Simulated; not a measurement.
# SiSn3O8: the cell at several levels of theory, part 3 of 3

The system is SiSn3O8, rutile host, a generated structure that needn't be the ground state.

Plane waves. Earlier steps stand in the parts before.

**4. Relaxation with PBEsol**

The cell of step 2 is the starting point.

input.yaml

```yaml
crystal:
  lattice:
    - [3.3015521664, -3.3094785707, 0.0]
    - [3.3015521664, 3.3094785707, 0.0]
    - [0.0, 0.0, 6.2206273512]
  atoms:
    - { symbol: Si, position: [0.5, 0.5, 0.0] }
    - { symbol: Sn, position: [0.0, 0.0, 0.7610357139] }
    - { symbol: O, position: [0.2178759696, 0.2178759696, 0.0] }
    - { symbol: O, position: [0.7821240304, 0.7821240304, 0.0] }
    - { symbol: O, position: [0.6826630503, 0.3173369497, 0.7782354899] }
    - { symbol: O, position: [0.3173369497, 0.6826630503, 0.7782354899] }
    - { symbol: Sn, position: [0.5, 0.5, 0.5] }
    - { symbol: Sn, position: [0.0, 0.0, 0.2389642861] }
    - { symbol: O, position: [0.1918702518, 0.1918702518, 0.5] }
    - { symbol: O, position: [0.8081297482, 0.8081297482, 0.5] }
    - { symbol: O, position: [0.6826630503, 0.3173369497, 0.2217645101] }
    - { symbol: O, position: [0.3173369497, 0.6826630503, 0.2217645101] }
kpoints:
  mp_grid: { grid: [6, 6, 4] }
hamiltonian:
  xc: pbesol
scf:
  occupations: { method: fermi_dirac, width: 0.02 }
relax:
  f_tol: 0.005
  cell: {}
output:
  write_density: true
  write_potential: true
  elf: true
  volumetric_format: npy
```

The program printed:

```text
Engine: dft, x86_64-unknown-linux-gnu
Pseudopotentials: kind: paw
Pseudopotential: Si, paw, valence charge 4, recommended cutoff 420 eV (normal), Si.paw
Pseudopotential: Sn, paw, valence charge 14, recommended cutoff 420 eV (normal), Sn.paw
Pseudopotential: O, paw, valence charge 6, recommended cutoff 420 eV (normal), O.paw
Functional definition: PBEsol
  exchange = pbesol_x
  correlation = pbesol_c
Crystal: 12 atoms, lattice volume = 135.938 Å³
Basis set: ecut = 420 eV, 2617 PW (Γ), exchange–correlation on 64×64×90 points (8 copies of the dense FFT grid, shifted against one another)
Bands: 59, of which v1, the nominal top of the filled ones, is band 47 counted from 1 (46 counted from 0)
Symmetry: 8 space group operations
Space group: Cmmm (ITA 65), of the structure as read, at distance tolerance 5.1e-5 Å
k-points: 39 of 144
Non-local potential: Si, projectors of the file, l = 0: 2, l = 1: 2, l = 2: 2
Non-local potential: Sn, projectors of the file, l = 0: 2, l = 1: 2, l = 2: 2, l = 3: 2
Non-local potential: O, projectors of the file, l = 0: 2, l = 1: 2, l = 2: 1
PAW form: soft (Blöchl's): semilocal exchange-correlation on the pseudo side does not see the compensation charge
PAW frozen core: Si, regenerated for the run's functional, and the local potential with it (the file was generated under x = pbe(κ = 0.804, μ = 0.2195149727645171), c = pbe(β = 0.06672455060314922))
PAW frozen core: Sn, regenerated for the run's functional, and the local potential with it (the file was generated under x = pbe(κ = 0.804, μ = 0.2195149727645171), c = pbe(β = 0.06672455060314922))
PAW frozen core: O, regenerated for the run's functional, and the local potential with it (the file was generated under x = pbe(κ = 0.804, μ = 0.2195149727645171), c = pbe(β = 0.06672455060314922))
PAW one-centre angular grid: Si, 110 points (default); XC on 64 Gauss nodes
PAW one-centre angular grid: Sn, 590 points (default); XC on 64 Gauss nodes
PAW one-centre angular grid: O, 110 points (default); XC on 64 Gauss nodes
Initial density: superposition of atomic densities (neutral atoms: chi_scale 0, normalization atom), corrected by the library's trained network
Initial wavefunctions: pseudopotential atomic-orbital guess
Functional: x = pbesol(κ = 0.804, μ = 0.12345679012345678), c = pbesol(β = 0.046)
SCF iter   1: F=—  HF=-22960.158978 eV  |F-HF|=—  |Δ(HF+E_count)|=         —  Δρ=1.63e-2  dr2=2.86e-1  ethr=1.77e-3  ⟨swp⟩=6.8  Hψ=9794  notcnv=0  defer=15
preconditioner: auto → Resta (q_TF=auto, 2.566 Å⁻¹)  ε∞=3.7  [insulator: Δε(μ)=0.802 eV  Ē_g=18.863 eV  σ=0.020 eV  W_gap=1.00  n_scr=36 (ndim 8)  ℏωp=30.9 eV  f_vac=0.012  D(μ)=0.00/eV (n_scr^D=0)  ε∞_Penn≈3.7]
SCF iter   2: F=—  HF=-22960.078423 eV  |F-HF|=—  |Δ(HF+E_count)|=   8.06e-2  Δρ=2.50e-3  dr2=4.60e-3  ethr=3.05e-4  ⟨swp⟩=2.1  Hψ=3626  notcnv=0  defer=292
SCF iter   3: F=—  HF=-22960.077934 eV  |F-HF|=—  |Δ(HF+E_count)|=   4.89e-4  Δρ=1.16e-3  dr2=1.38e-3  ethr=4.90e-6  ⟨swp⟩=2.0  Hψ=4017  notcnv=0  defer=292
SCF iter   4: F=—  HF=-22960.078165 eV  |F-HF|=—  |Δ(HF+E_count)|=   2.31e-4  Δρ=5.42e-4  dr2=3.47e-4  ethr=1.47e-6  ⟨swp⟩=1.0  Hψ=2009  notcnv=0  defer=292
SCF iter   5: F=—  HF=-22960.077666 eV  |F-HF|=—  |Δ(HF+E_count)|=   4.99e-4  Δρ=1.13e-4  dr2=1.82e-5  ethr=3.70e-7  ⟨swp⟩=2.8  Hψ=4147  notcnv=0  defer=292
SCF iter   6: F=—  HF=-22960.077925 eV  |F-HF|=—  |Δ(HF+E_count)|=   2.59e-4  Δρ=1.68e-5  dr2=4.19e-7  ethr=1.94e-8  ⟨swp⟩=2.0  Hψ=3722  notcnv=0  defer=292
SCF iter   7: F=-22960.077925 eV  HF=-22960.077925 eV  |F-HF|=4.84e-9  |Δ(HF+E_count)|=   1.57e-7  Δρ=3.78e-6  dr2=2.21e-8  ethr=1.06e-10  ⟨swp⟩=9.7  Hψ=15528  notcnv=0
SCF 1 converged in 7 iterations: F = -22960.077925 eV  dr2 = 2.21e-8
relax step   1: F+E_penalty+E_count = -22960.07792514 eV  Δ(F+E_penalty+E_count) = +0.000e0 eV  max|allowed force component| = 1.090e-1 eV/Å  Δτ_max = 0.0000 Å  P = -6.035 GPa  Ω = 135.938 Å³  (7 SCF iters, dr2 threshold 1.00e-7 eV, accepted)
[... from here on, the SCF cycles and remarks between the steps are left out ...]
relax step   2: F+E_penalty+E_count = -22960.16751970 eV  Δ(F+E_penalty+E_count) = -8.959e-2 eV  max|allowed force component| = 2.292e-1 eV/Å  Δτ_max = 0.0078 Å  P = -0.647 GPa  Ω = 132.518 Å³  energy of the carried Pulay correction = +1.977e-2 eV  (6 SCF iters, dr2 threshold 1.20e-6 eV, accepted)
relax step   3: F+E_penalty+E_count = -22960.17351533 eV  Δ(F+E_penalty+E_count) = -5.996e-3 eV  max|allowed force component| = 8.871e-2 eV/Å  Δτ_max = 0.0066 Å  P = -0.063 GPa  Ω = 132.137 Å³  energy of the carried Pulay correction = +2.200e-2 eV  (6 SCF iters, dr2 threshold 1.20e-6 eV, accepted)
relax step   4: F+E_penalty+E_count = -22960.17472916 eV  Δ(F+E_penalty+E_count) = -1.214e-3 eV  max|allowed force component| = 2.411e-2 eV/Å  Δτ_max = 0.0027 Å  P = +0.054 GPa  Ω = 132.026 Å³  energy of the carried Pulay correction = +2.265e-2 eV  (6 SCF iters, dr2 threshold 4.92e-7 eV, accepted)
relax step   5: F+E_penalty+E_count = -22960.17465687 eV  Δ(F+E_penalty+E_count) = +7.229e-5 eV  max|allowed force component| = 1.691e-2 eV/Å  Δτ_max = 0.0017 Å  P = -0.029 GPa  Ω = 132.048 Å³  energy of the carried Pulay correction = +2.253e-2 eV  (6 SCF iters, dr2 threshold 3.63e-8 eV, accepted)
relax step   6: F+E_penalty+E_count = -22960.17477485 eV  Δ(F+E_penalty+E_count) = -1.180e-4 eV  max|allowed force component| = 1.103e-3 eV/Å  Δτ_max = 0.0006 Å  P = +0.001 GPa  Ω = 132.034 Å³  energy of the carried Pulay correction = +2.261e-2 eV  (6 SCF iters, accepted)
relax step   7: F+E_penalty+E_count = -22960.15527760 eV  Δ(F+E_penalty+E_count) = +1.950e-2 eV  max|allowed force component| = 1.016e-3 eV/Å  Δτ_max = 0.0000 Å  P = -0.244 GPa  Ω = 132.034 Å³  stress off target by 2.51e-1 GPa  SCF on the basis re-selected at this cell (its energy is not comparable with the rows above)  (6 SCF iters)
relax step   8: F+E_penalty+E_count = -22960.15628184 eV  Δ(F+E_penalty+E_count) = -1.004e-3 eV  max|allowed force component| = 2.639e-4 eV/Å  Δτ_max = 0.0003 Å  P = -0.003 GPa  Ω = 131.883 Å³  energy of the carried Pulay correction = +8.856e-4 eV  (6 SCF iters, dr2 threshold 1.58e-7 eV, accepted)
relax step   9: F+E_penalty+E_count = -22960.15543486 eV  Δ(F+E_penalty+E_count) = +8.470e-4 eV  max|allowed force component| = 3.006e-4 eV/Å  Δτ_max = 0.0000 Å  P = -0.009 GPa  Ω = 131.883 Å³  stress off target by 1.08e-2 GPa  SCF on the basis re-selected at this cell (its energy is not comparable with the rows above)  (8 SCF iters)
basis re-selected at this cell: Δ(F+E_penalty+E_count) = +8.470e-4 eV, ΔP = -0.006 GPa vs the last step (what re-selecting the basis moved, of the pressure what is left beyond the Pulay correction that the steps carried, after the strain that the cell walked since its last selection, with what the two solves' SCF thresholds leave and, on support functions, any second-order correction that the steps lacked; it is no measure of the basis error at this ecutwfc). This SCF's stress stands 1.08e-2 GPa from its target on what of the cell is left free (relax.cell.stress_tol is 5.00e-2 GPa) and its largest allowed force component is 3.01e-4 eV/Å (relax.f_tol is 5.00e-3 eV/Å): within both
SCF converged after 8 iterations
Free energy (F): -22960.155435 eV
Harris-Foulkes:  -22960.155435 eV  (|F-HF|=3.64e-12)
Internal energy: -22960.155435 eV  (E = F + TS)
E sigma→0 (E₀):  -22960.155435 eV
Fermi energy:    10.321969 eV
--- Per-component energies (eV) ---
  E_band       = -157.198786
  E_kinetic    = 2022.664608
  E_local      = -4920.700384  (includes V_loc(G=0)·N_el)
  E_nonlocal   = 326.726484
  E_hartree    = 2451.314141
  E_xc         = -1768.543697
  E_vxc        = -1080.247919  (∫ρ·V_xc dr)
  E_paw        = -13949.980109  (= ΣΔE_a)
  E_vpaw       = -1408.289715  (= ΣTr[D̂ρ^β])
  E_aug_tail   = 0.019858  (compensation charges beyond the density's cutoff)
  E_ewald      = -7122.824719
  E_core_change = 1.168383  (= ΣΔE_core)
  E_smearing   = -0.000000  (= −TS)
  E_closure    = 0.000000  (closes the sum)
  Σ components = -22960.155435   (vs F -22960.155435, Δ=0.00e0)
--- Forces (eV/Å), atoms counted from 1 ---
  atom   1  Si     0.00000000     0.00000000     0.00000000
  atom   2  Sn     0.00000000     0.00000000    -0.00009830
  atom   3  O      0.00013957     0.00000000     0.00000000
  atom   4  O     -0.00013957     0.00000000     0.00000000
  atom   5  O      0.00000000     0.00004805    -0.00023251
  atom   6  O      0.00000000    -0.00004805    -0.00023251
  atom   7  Sn    -0.00000000     0.00000000     0.00000000
  atom   8  Sn     0.00000000     0.00000000     0.00009830
  atom   9  O     -0.00030064     0.00000000     0.00000000
  atom  10  O      0.00030064     0.00000000     0.00000000
  atom  11  O      0.00000000     0.00004805     0.00023251
  atom  12  O      0.00000000    -0.00004805     0.00023251
  max |Σ_I F_I| component: 2.71e-19 eV/Å
--- Stress (GPa, compression-positive) ---
       -0.009821       0.000000       0.000000
        0.000000      -0.010792       0.000000
        0.000000       0.000000      -0.006085
  P = ⅓ Tr σ = -0.0089 GPa (-0.089 kbar)
--- Band table (eV; the first three rows and the last of 39) ---
  k-point 0: bands = ["-11.7841", "-11.6547", "-11.1069", "-11.0768", "-10.9775", "-10.8837", "-10.7259", "-10.7198", "-10.6890", "-10.6513", "-10.5816", "-10.5147", "-10.5019", "-10.4948", "-10.4697", "-9.9938", "-8.1981", "-8.0406", "-8.0114", "-7.6658", "-6.6966", "-6.3491", "-6.3413", "0.5917", "1.5914", "1.9958", "4.4214", "4.4675", "4.7582", "5.0730", "5.2411", "5.3820", "5.5720", "5.7251", "6.2560", "6.4358", "6.8866", "7.2615", "7.4563", "7.6330", "7.7793", "7.8675", "8.0843", "8.4309", "8.7741", "8.9833", "9.6942", "10.9495", "14.4742", "15.1056", "15.4137", "16.2918", "17.7657", "18.2293", "19.4260", "20.0917", "20.1565", "20.3988", "20.6646"]
[... 3 lines left out ...]
--- Relaxed structure (7 steps of the walk, 7 accepted, 2 SCFs on fresh bases) ---
  F+E_penalty+E_count = -22960.15543486 eV   max|allowed force component| = 3.006e-4 eV/Å   (the final SCF, on the basis selected at the relaxed cell)
  cell:  # Å, volume = 131.8829 Å³
    - [3.2647951181419064, -3.27110592975743, 0.0]
    - [3.2647951181419064, 3.27110592975743, 0.0]
    - [0.0, 0.0, 6.174585439574116]
  atoms:
    - { symbol: Si, position: [0.5, 0.5, 5.76432666289114e-20] }
    - { symbol: Sn, position: [2.3172279582851962e-20, 2.0442236794832083e-20, 0.7610634372742406] }
    - { symbol: O, position: [0.21844446497605816, 0.21844446497605816, 5.76432666289114e-20] }
    - { symbol: O, position: [0.7815555350239418, 0.7815555350239418, 5.76432666289114e-20] }
    - { symbol: O, position: [0.6832697145245386, 0.31673028547546145, 0.7778477052103805] }
    - { symbol: O, position: [0.31673028547546145, 0.6832697145245386, 0.7778477052103805] }
    - { symbol: Sn, position: [0.5, 0.5, 0.49999999999999994] }
    - { symbol: Sn, position: [2.3172279582851962e-20, 2.0442236794832083e-20, 0.2389365627257593] }
    - { symbol: O, position: [0.19199170740494534, 0.19199170740494534, 0.49999999999999994] }
    - { symbol: O, position: [0.8080082925950545, 0.8080082925950545, 0.49999999999999994] }
    - { symbol: O, position: [0.6832697145245386, 0.31673028547546145, 0.2221522947896195] }
    - { symbol: O, position: [0.31673028547546145, 0.6832697145245386, 0.2221522947896195] }
```

It took 13 s on 1 × NVIDIA H100 80GB HBM3 with 2 threads of AMD EPYC 7R13 (Zen 3), shared host; peak host memory 1.2 GiB.

Ionic steps:

| step | energy change (meV/atom) | largest force (eV/Å) | pressure (GPa) | volume (Å³/atom) |
| --- | --- | --- | --- | --- |
| 1 | 0.0 | 0.1090 | -6.04 | 11.328 |
| 2 | -7.5 | 0.2292 | -0.65 | 11.043 |
| 3 | -8.0 | 0.0887 | -0.06 | 11.011 |
| 4 | -8.1 | 0.0241 | 0.05 | 11.002 |
| 5 | -8.1 | 0.0169 | -0.03 | 11.004 |
| 6 | -8.1 | 0.0011 | 0.00 | 11.003 |
| 7 | -6.4 | 0.0010 | -0.24 | 11.003 |
| 8 | -6.5 | 0.0003 | 0.00 | 10.990 |
| 9 | -6.5 | 0.0003 | -0.01 | 10.990 |

Steps 7, 9 solve the same cell on a plane-wave basis chosen anew, so the energy can jump there without a move.

The table lists every geometry solved, with passes on a fresh basis, whose energies don't compare exactly with the rows above.

```
                       before   after   change
                a (Å)   6.603   6.530  -1.11 %
                b (Å)   6.619   6.542  -1.16 %
                c (Å)   6.221   6.175  -0.74 %
     volume (Å³/atom)  11.328  10.990  -2.98 %
shortest distance (Å)   1.834   1.822  -0.68 %
          space group    Cmmm    Cmmm     same
```

The maps below are laid out on this run's own conventional cell (a, b, c = 6.530, 6.542, 6.175 Å).

Density in a lattice plane of the grid's cell (edges 6.53 and 6.17 Å, at 0.000 of the third edge), which holds Si and Sn and O.

Ten even steps from '0' (0.05 e/Å³) to '9' (16.48 e/Å³):
```
000012210000000001221000
000000000000000000000000
421000000000000000000012
962000000000000000000026
752000000000000000000025
210000000000000000000001
000000000001110000000000
000122100014541000122100
000244210027972001244200
000122100014541000122100
000000000001110000000000
210000000000000000000001
752000000000000000000025
962000000000000000000026
421000000000000000000012
000000000000000000000000
000012210000000001221000
000124320000000002342100
```
Columns run along the first of these edges and rows up along the second, over one cell in 24 and 18 even steps from the bottom left corner. Atoms in the plane (fractional): Si at (0.50, 0.00), Sn at (0.00, 0.76), O at (0.22, 0.00), O at (0.78, 0.00), Sn at (0.50, 0.50), Sn at (0.00, 0.24), O at (0.19, 0.50), O at (0.81, 0.50).

ELF in the same plane.

Ten even steps from ' ' (0.00) to '@' (0.84):
```
..::==%%%%##%%@@%%**::......::**%%@@%%##%%%%==::
::::::++%%@@%%##==::::::::::::::==##%%@@%%++::::
    ..::--++==::..  ..::::::..  ..::==++--::..  
    ..::::..          ......          ..::::..  
    ..::....          ......          ....::..  
....::::==++--..  ..............  ..--++==::::..
::::--##@@@@%%++::..::::..::::..::++%%@@@@##--::
..--##@@%%##@@%%==::..      ..::==%%@@##%%@@##--
  --%%%%==--%%@@==::          ::==@@%%--==%%%%--
..--##@@%%##@@%%==::..      ..::==%%@@##%%@@##--
::::--##@@@@%%++::..::::..::::..::++%%@@@@##--::
....::::==++--..  ..............  ..--++==::::..
    ..::....          ......          ....::..  
    ..::::..          ......          ..::::..  
    ..::--++==::..  ..::::::..  ..::==++--::..  
::::::++%%@@%%##==::::::::::::::==##%%@@%%++::::
..::==%%%%##%%@@%%**::......::**%%@@%%##%%%%==::
..::**%%**::++@@@@%%==::++::==%%@@@@++::**%%**::
```
Columns run along the first of these edges and rows up along the second, over one cell in 24 and 18 even steps from the bottom left corner. Atoms in the plane (fractional): Si at (0.50, 0.00), Sn at (0.00, 0.76), O at (0.22, 0.00), O at (0.78, 0.00), Sn at (0.50, 0.50), Sn at (0.00, 0.24), O at (0.19, 0.50), O at (0.81, 0.50).

Both are smooth fields of the valence electrons: close to the nuclei they are not physical.

Maxima of ELF outside the ion cores: 0.86 beside O, off the lines to its neighbours, 0.6 Å from O; 0.86 on the O–Si line, 0.7 Å from O; 0.82 in the shell around O, 0.6 Å from O.

**5. The cells side by side**

The summary covers parts 1 to 3.

```
 level  a (Å)  b (Å)  c (Å)  volume (Å³/atom)  space group  SCF geometries
   PBE  6.603  6.619  6.221            11.328         Cmmm              10
r2SCAN  6.514  6.529  6.155            10.907         Cmmm               7
PBEsol  6.530  6.542  6.175            10.990         Cmmm               9
```

What this shows: The first relaxation changed the volume by -1.1 % from the start. r2SCAN gives the smallest cell and PBE the largest; they differ by 3.9 % in volume, a mean of 1.3 % in length.
